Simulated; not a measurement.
# CsZnH3: a trial structure relaxed, part 3 of 3

Where does this trial cell of CsZnH3 go when cell and atoms are let free?

DFT PBE, scalar-relativistic, plane waves, PAW. Earlier steps stand in the parts before.

### Step 4. Coarse relaxation, continued

The end of the coarse run is made exact in the group found at a tolerance of 0.06 Å and reduced to its primitive cell, now 5 atoms.

input.yaml reads:

```yaml
crystal:
  lattice:
    - [4.120675368, 0.0, 0.0]
    - [0.0, 4.120675368, 0.0]
    - [0.0, 0.0, 4.120675368]
  atoms:
    - { symbol: Cs, position: [0.5, 0.5, 0.5] }
    - { symbol: Zn, position: [0.0, 0.0, 0.0] }
    - { symbol: H, position: [0.5, 0.0, 0.0] }
    - { symbol: H, position: [0.0, 0.5, 0.0] }
    - { symbol: H, position: [0.0, 0.0, 0.5] }
basis:
  ecutwfc: 420
kpoints:
  mp_grid: { grid: [4, 4, 4] }
hamiltonian:
  xc: pbe
scf:
  occupations: { method: gaussian, width: 0.1 }
  lower_state_search: "off"
output:
  forces: true
  stress: true
  eigenvalues: true
relax:
  adjacent_minimum: "off"
  f_tol: 0.04
  max_steps: 70
  cell: { stress_tol: 0.4 }
```

Run with:

```console
> dft run input.yaml --threads 1 --pin off --max-ram 2560MiB --backend cpu --events-out ev --progress --plain --runs-dir out
```

Log, shortened:

```text
Warning: RAYON_NUM_THREADS=1 ignored (pool sized by the plan → 1); use --threads N
[...]
Pseudopotentials: kind: paw
Pseudopotential: Cs, paw, valence charge 9, recommended cutoff 420 eV (normal), Cs.paw
Pseudopotential: Zn, paw, valence charge 12, recommended cutoff 420 eV (normal), Zn.paw
Pseudopotential: H, paw, valence charge 1, recommended cutoff 420 eV (normal), H.paw
Functional definition: PBE
[...]
Crystal: 5 atoms, lattice volume = 69.969 Å³
[...]
  F+E_penalty+E_count = -9037.08204102 eV   max|allowed force component| = 1.550e-30 eV/Å   (the final SCF, on the basis selected at the relaxed cell)
  cell:  # Å, volume = 69.9689 Å³
    - [4.120675368, 0.0, 0.0]
    - [0.0, 4.120675368, 0.0]
    - [0.0, 0.0, 4.120675368]
  atoms:
    - { symbol: Cs, position: [0.5, 0.5, 0.5] }
    - { symbol: Zn, position: [0.0, 0.0, 0.0] }
    - { symbol: H, position: [0.5, 0.0, 0.0] }
    - { symbol: H, position: [0.0, 0.5, 0.0] }
    - { symbol: H, position: [0.0, 0.0, 0.5] }
```

Run time: 4.3 s. Hardware: 1 thread of Arm Neoverse N1, shared host; peak memory 0.32 GiB.

Relaxation path:

| step | energy from step 1 (eV/cell) | largest force component (eV/Å) | pressure (GPa) | volume (Å³) |
| --- | --- | --- | --- | --- |
| 1 | 0.0000 | 0.0000 | -0.03 | 69.97 |
| 2 | 0.0000 | 0.0000 | -0.03 | 69.97 |

Step 1 is the start. Step 2 repeats the geometry before it on a plane-wave basis chosen anew for that cell, so its energy need not be comparable with the rows above.

|  | before | after | change |
| --- | --- | --- | --- |
| a (Å) | 4.121 | 4.121 | 0.0 % |
| b (Å) | 4.121 | 4.121 | 0.0 % |
| c (Å) | 4.121 | 4.121 | 0.0 % |
| volume (Å³/atom) | 13.99 | 13.99 | 0.0 % |
| shortest distance (Å) | 2.060 | 2.060 | 0.0 % |
| space group (0.01 Å) | Pm-3m | Pm-3m | same |

The run keeps the 48 symmetry operations of the start, so it could not have lowered the symmetry.

### Step 5. Relaxation on the finer mesh

The end of the coarse run is made exact in the group found at a tolerance of 0.06 Å and reduced to its primitive cell.

Changes to input.yaml since step 4:

```diff
@@ -14,3 +14,3 @@
 kpoints:
-  mp_grid: { grid: [4, 4, 4] }
+  mp_grid: { grid: [10, 10, 10] }
 hamiltonian:
@@ -19,3 +19,2 @@
   occupations: { method: gaussian, width: 0.1 }
-  lower_state_search: "off"
 output:
@@ -26,4 +25,4 @@
   adjacent_minimum: "off"
-  f_tol: 0.04
-  max_steps: 70
-  cell: { stress_tol: 0.4 }
+  f_tol: 0.01
+  max_steps: 80
+  cell: { stress_tol: 0.05 }
```

Run with:

```console
> dft run input.yaml --threads 1 --pin off --max-ram 2560MiB --backend cpu --events-out ev --progress --plain --runs-dir out
```

Log, shortened:

```text
Warning: RAYON_NUM_THREADS=1 ignored (pool sized by the plan → 1); use --threads N
[...]
[... 5 set-up lines as earlier in the session ...]
[...]
Crystal: 5 atoms, lattice volume = 69.969 Å³
[...]
  F+E_penalty+E_count = -9037.06610389 eV   max|allowed force component| = 1.254e-30 eV/Å   (the final SCF, on the basis selected at the relaxed cell)
  cell:  # Å, volume = 69.9689 Å³
    - [4.120675368, 0.0, 0.0]
    - [0.0, 4.120675368, 0.0]
    - [0.0, 0.0, 4.120675368]
  atoms:
    - { symbol: Cs, position: [0.5, 0.5, 0.5] }
    - { symbol: Zn, position: [0.0, 0.0, 0.0] }
    - { symbol: H, position: [0.5, 0.0, 0.0] }
    - { symbol: H, position: [0.0, 0.5, 0.0] }
    - { symbol: H, position: [0.0, 0.0, 0.5] }
```

Run time: 18 s. Hardware: 1 thread of Arm Neoverse N1, shared host; peak memory 0.38 GiB.

Relaxation path:

| step | energy from step 1 (eV/cell) | largest force component (eV/Å) | pressure (GPa) | volume (Å³) |
| --- | --- | --- | --- | --- |
| 1 | 0.0000 | 0.0000 | -0.02 | 69.97 |
| 2 | 0.0000 | 0.0000 | -0.02 | 69.97 |

Step 1 is the start. Step 2 repeats the geometry before it on a plane-wave basis chosen anew for that cell, so its energy need not be comparable with the rows above.

|  | before | after | change |
| --- | --- | --- | --- |
| a (Å) | 4.121 | 4.121 | 0.0 % |
| b (Å) | 4.121 | 4.121 | 0.0 % |
| c (Å) | 4.121 | 4.121 | 0.0 % |
| volume (Å³/atom) | 13.99 | 13.99 | 0.0 % |
| shortest distance (Å) | 2.060 | 2.060 | 0.0 % |
| space group (0.01 Å) | Pm-3m | Pm-3m | same |

Forces and stress were held to the start's 48 operations: a distortion of lower symmetry was not tested.

### Step 6. A further run, with the input changed

Changes to input.yaml since step 5:

```diff
@@ -12,3 +12,3 @@
 basis:
-  ecutwfc: 420
+  ecutwfc: "50 eV"
 kpoints:
@@ -19,10 +19,6 @@
   occupations: { method: gaussian, width: 0.1 }
+  max_iter: 80
 output:
   forces: true
+  eigenvalues: true
   stress: true
-  eigenvalues: true
-relax:
-  adjacent_minimum: "off"
-  f_tol: 0.01
-  max_steps: 80
-  cell: { stress_tol: 0.05 }
```

Run with:

```console
> dft run input.yaml --threads 1 --pin off --max-ram 2560MiB --backend cpu --events-out ev --progress --plain --runs-dir out
```

Log:

```text
Warning: basis.ecutwfc = 50 eV is below the records' recommended 420 eV, and the density's cutoff is lower with it unless basis.ecutrho_ratio is high enough to keep the records' density cutoff: compare with a run at a higher cutoff
Warning: RAYON_NUM_THREADS=1 ignored (pool sized by the plan → 1); use --threads N
[... 10 set-up lines as earlier in the session ...]
Crystal: 5 atoms, lattice volume = 69.969 Å³
Basis set: ecut = 50 eV, 57 PW (Γ), exchange–correlation on 20×20×20 points (8 copies of the dense FFT grid, shifted against one another)
Bands: 17, of which v1, the nominal top of the filled ones, is band 12 counted from 1 (11 counted from 0)
Symmetry: 48 space group operations
Space group: Pm-3m (ITA 221), of the structure as read, at distance tolerance 4.1e-5 Å
k-points: 56 of 1000
[... 10 set-up lines as earlier in the session ...]
SCF iter   1: F=—  HF=-8867.868788 eV  |F-HF|=—  |Δ(HF+E_count)|=         —  Δρ=1.22e0  dr2=8.85e2  ethr=1.77e-3  ⟨swp⟩=1.0  Hψ=3167  notcnv=0
preconditioner: auto → LDOS  [metal: Δε(μ)=0.006 eV  Ē_g=10.200 eV  σ=0.100 eV  W_gap=0.03  n_scr=18 (ndim 8)  ℏωp=20.8 eV  f_vac=0.290  D(μ)=3.49/eV (n_scr^D=26)  β→1.0]
SCF iter   2: F=—  HF=-8440.840430 eV  |F-HF|=—  |Δ(HF+E_count)|=    4.27e2  Δρ=1.70e-1  dr2=2.32e1  ethr=1.77e-3  ⟨swp⟩=5.4  Hψ=6144  notcnv=0  defer=39
SCF iter   3: F=—  HF=-8423.577540 eV  |F-HF|=—  |Δ(HF+E_count)|=    1.73e1  Δρ=3.08e-2  dr2=1.59e0  ethr=1.77e-3  ⟨swp⟩=3.1  Hψ=2588  notcnv=0  defer=28
SCF iter   4: F=—  HF=-8422.836048 eV  |F-HF|=—  |Δ(HF+E_count)|=   7.41e-1  Δρ=7.16e-3  dr2=6.70e-2  ethr=1.77e-3  ⟨swp⟩=2.3  Hψ=2240  notcnv=0  defer=31
SCF iter   5: F=—  HF=-8422.817231 eV  |F-HF|=—  |Δ(HF+E_count)|=   1.88e-2  Δρ=2.54e-3  dr2=6.47e-3  ethr=2.79e-4  ⟨swp⟩=1.3  Hψ=1411  notcnv=0  defer=31
SCF iter   6: F=—  HF=-8422.816767 eV  |F-HF|=—  |Δ(HF+E_count)|=   4.64e-4  Δρ=1.04e-3  dr2=1.17e-3  ethr=2.69e-5  ⟨swp⟩=1.1  Hψ=971  notcnv=0  defer=31
SCF iter   7: F=—  HF=-8422.816623 eV  |F-HF|=—  |Δ(HF+E_count)|=   1.44e-4  Δρ=1.67e-4  dr2=4.47e-5  ethr=4.87e-6  ⟨swp⟩=1.1  Hψ=962  notcnv=0  defer=31
SCF iter   8: F=—  HF=-8423.511490 eV  |F-HF|=—  |Δ(HF+E_count)|=   6.95e-1  Δρ=6.25e-4  dr2=3.87e-4  ethr=1.86e-7  ⟨swp⟩=2.7  Hψ=1660  notcnv=0  defer=31
SCF iter   9: F=—  HF=-8423.511516 eV  |F-HF|=—  |Δ(HF+E_count)|=   2.60e-5  Δρ=7.10e-4  dr2=4.95e-4  ethr=1.86e-7  ⟨swp⟩=1.0  Hψ=924  notcnv=0  defer=31
SCF iter  10: F=—  HF=-8423.511406 eV  |F-HF|=—  |Δ(HF+E_count)|=   1.09e-4  Δρ=2.50e-4  dr2=6.20e-5  ethr=1.86e-7  ⟨swp⟩=2.1  Hψ=1449  notcnv=0  defer=31
SCF iter  11: F=-8423.511391 eV  HF=-8423.511391 eV  |F-HF|=5.16e-9  |Δ(HF+E_count)|=   1.58e-5  Δρ=3.25e-6  dr2=1.02e-8  ethr=4.17e-10  ⟨swp⟩=6.3  Hψ=4809  notcnv=0
Error: refused after 11 iterations: one_centre_occupation = 3.84e0 (threshold 2.00e0); read on the Zn atom at site 1 (counted from 0), in its partial waves of l = 0. The loop had accepted its state. The figure is how many electrons the atom's PAW partial-wave expansion lays in one spin orbital inside its sphere. Of a state that the partial waves describe, at an atom whose sphere does not reach far into another's, it is at most what a level can hold: about one, and more with the corrected tetrahedra; the threshold leaves room over one. Most likely the run has filled a ghost state, a level that the dataset's projectors bind and the atom lacks (a dataset that is sound under one functional can have one under another), or spheres, of atoms or of an atom and its images, overlap so deeply that the expansion counts electrons twice. The SCF's residuals do not see that, and the energy, the forces and the levels can be wrong by many eV: no result is given. To try: another dataset for the element (`hamiltonian.pseudopotentials`: `source: dft` if the run read another table, another `kind`, or another file under `paw`); where atoms stand so close that spheres overlap deeply, one of a smaller sphere or a norm-conserving one, and a check of the cell and the positions; where they do not, in a run that starts from atoms and not from what this one saved, a damped mixing, which may end on a state that leaves the ghost empty: `scf.mixing.preconditioner: none` with `scf.mixing.beta` at its default or smaller; at another step of the mixing, smaller or larger, or under a restart policy an SCF can converge to a state of higher free energy: the input reference at `scf.mixing.restart` says how to compare two converged runs, both of this deck on this dataset (the refused run is not one); this check reads filled levels alone, so hold a damped run's empty levels and gap against another dataset's. If no spheres overlap deeply and the dataset is of this program's library, report it, with the deck
```

Wall time 1.5 s (1 thread of Arm Neoverse N1, shared host); peak memory 0.24 GiB.

### Step 7. Diagnosis

The SCF settled after 11 cycles, but the program rejected the state: the PAW expansion on Zn puts 3.84 electrons into one spin orbital, where Pauli's rule allows one and the program refuses over 2. Such a state lies outside what the potentials can describe, so there is no result.

The suspect setting: basis.ecutwfc is 50 eV. With so few plane waves the basis is incomplete by a wide margin. The potentials' recommended cutoff is 420 eV.

Fix: set basis.ecutwfc to 420.

### Step 8. Outcome

This closing draws on all 3 parts. Changes of volume or cell count from the first structure of part 1.

| quantity | value |
| --- | --- |
| symmetry at the end (tolerance 0.05 Å) | space group Pm-3m (No. 221) |
| conventional cell | a = 4.121 Å, b = 4.121 Å, c = 4.121 Å, α = 90.00°, β = 90.00°, γ = 90.00° |
| volume | 13.99 Å³/atom |
| energy over the elements (uncorrected; H, N, O, F and Cl as molecules) | +0.07 eV/atom |
| gap on the mesh | none (metal) |

The symmetry goes from space group R-3c (No. 167) to space group Pm-3m (No. 221), and the volume per atom shrinks by 28.3 % from the first guess. The formation energy is positive, so the separate elements lie lower. No finished test with a distortion of lower symmetry is shown, so the end may be a saddle point.
